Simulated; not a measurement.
# NiAsRh: further runs on the relaxed cell

An exercise on one series of results from a longer session: the logs are not shown, and one member is left open.

Computed with an electronic-structure code (DFT r2SCAN, scalar-relativistic, plane waves, PAW, unless a step's input says otherwise).

### The structure to begin with

Symmetry: P4/nmm, No. 129, tetragonal system. Conventional cell: a = 3.585 Å, b = 3.585 Å, c = 6.106 Å, α = 90.00°, β = 90.00°, γ = 90.00°. Around Ni (site symmetry -4m2) lie 4 As at 2.36 Å and 4 Ni at 2.54 Å. Around As (site symmetry 4mm) lie 4 Ni at 2.36 Å and 5 Rh at 2.37 to 2.62 Å. Rh (site symmetry 4mm) has 5 As at 2.37 to 2.62 Å as nearest neighbours.

Coordinates:

```xyz
6
Lattice="3.5853 0.0000 0.0000 0.0000 3.5853 0.0000 0.0000 0.0000 6.1060" Properties=species:S:1:pos:R:3 pbc="T T T"
Ni    0.0000    0.0000    0.0000
Ni    1.7927    1.7927    0.0000
As    0.0000    1.7927    1.5311
As    1.7927    0.0000    4.5749
Rh    0.0000    1.7927    3.8973
Rh    1.7927    0.0000    2.2087
```

This cell was relaxed beforehand with the same method: volume 13.08 Å³/atom, gap on the mesh none (metal).

The first run:

Input file input.yaml:

```yaml
crystal:
  lattice:
    - [3.5491264516, 0.0, 0.0]
    - [0.0, 3.5491264516, 0.0]
    - [0.0, 0.0, 6.0443088664]
  atoms:
    - { symbol: Ni, position: [0.0, 0.0, 0.0] }
    - { symbol: Ni, position: [0.5, 0.5, 0.0] }
    - { symbol: As, position: [0.0, 0.5, 0.2507524037] }
    - { symbol: As, position: [0.5, 0.0, 0.7492475963] }
    - { symbol: Rh, position: [0.0, 0.5, 0.6382784438] }
    - { symbol: Rh, position: [0.5, 0.0, 0.3617215562] }
basis:
  ecutwfc: 500
kpoints:
  mp_grid: { grid: [10, 10, 6] }
hamiltonian:
  xc: r2scan
scf:
  occupations: { method: gaussian, width: 0.1 }
output:
  forces: true
  stress: true
  eigenvalues: true
relax:
  adjacent_minimum: "off"
  f_tol: 0.01
  max_steps: 30
  cell: { stress_tol: 0.1, fix: [volume] }
```

On the command line:

```bash
$ dft run input.yaml --threads 4 --pin off --max-ram 10240MiB --backend cpu --events-out ev --progress --plain --runs-dir out
```

Steps of the session up to this table: The cell scaled to 0.97 of its volume; Volume × 1.03; Volume × 0.94; Volume × 1.06.

One of the session's tables, all rows but one given; the rest of the session is left out.

| volume (Å³/atom) | energy above the lowest point (meV/atom) | pressure (GPa) |
| --- | --- | --- |
| 12.297 | 34.2 | 14.84 |
| 12.689 | ? | ? |
| 13.082 | 0.0 | 0.01 |
| 13.474 | 7.1 | -5.60 |
| 13.867 | 26.7 | -10.26 |

**Question.** Estimate the row for volume (Å³/atom) = 12.689.

Worked estimate for «energy above the lowest point (meV/atom)». A straight line through the neighbours (12.297, 34.2) and (13.082, 0.0) gives 34.2 + (0.0 − 34.2) × (12.689 − 12.297) / (13.082 − 12.297) = 17.1; a parabola fitted to 3 rows on both sides gives 9.0.

As computed: energy above the lowest point (meV/atom): 8.0; pressure (GPa): 6.75. In «energy above the lowest point (meV/atom)» the line misses by +9.1 and the parabola by +1.0.

Caveats from the session: The final runs have no spin polarisation, so no magnetic state was tried and one may lie lower.

Wall time of the runs with 6 atoms in the input, where recorded: r2SCAN fixed-volume relaxation (4 runs), 87 s to 1.7 min each; r2SCAN cell relaxation, 1.8 min. They ran on 4 threads (processor not recorded). This isn't a like-for-like benchmark. The program was a development build.
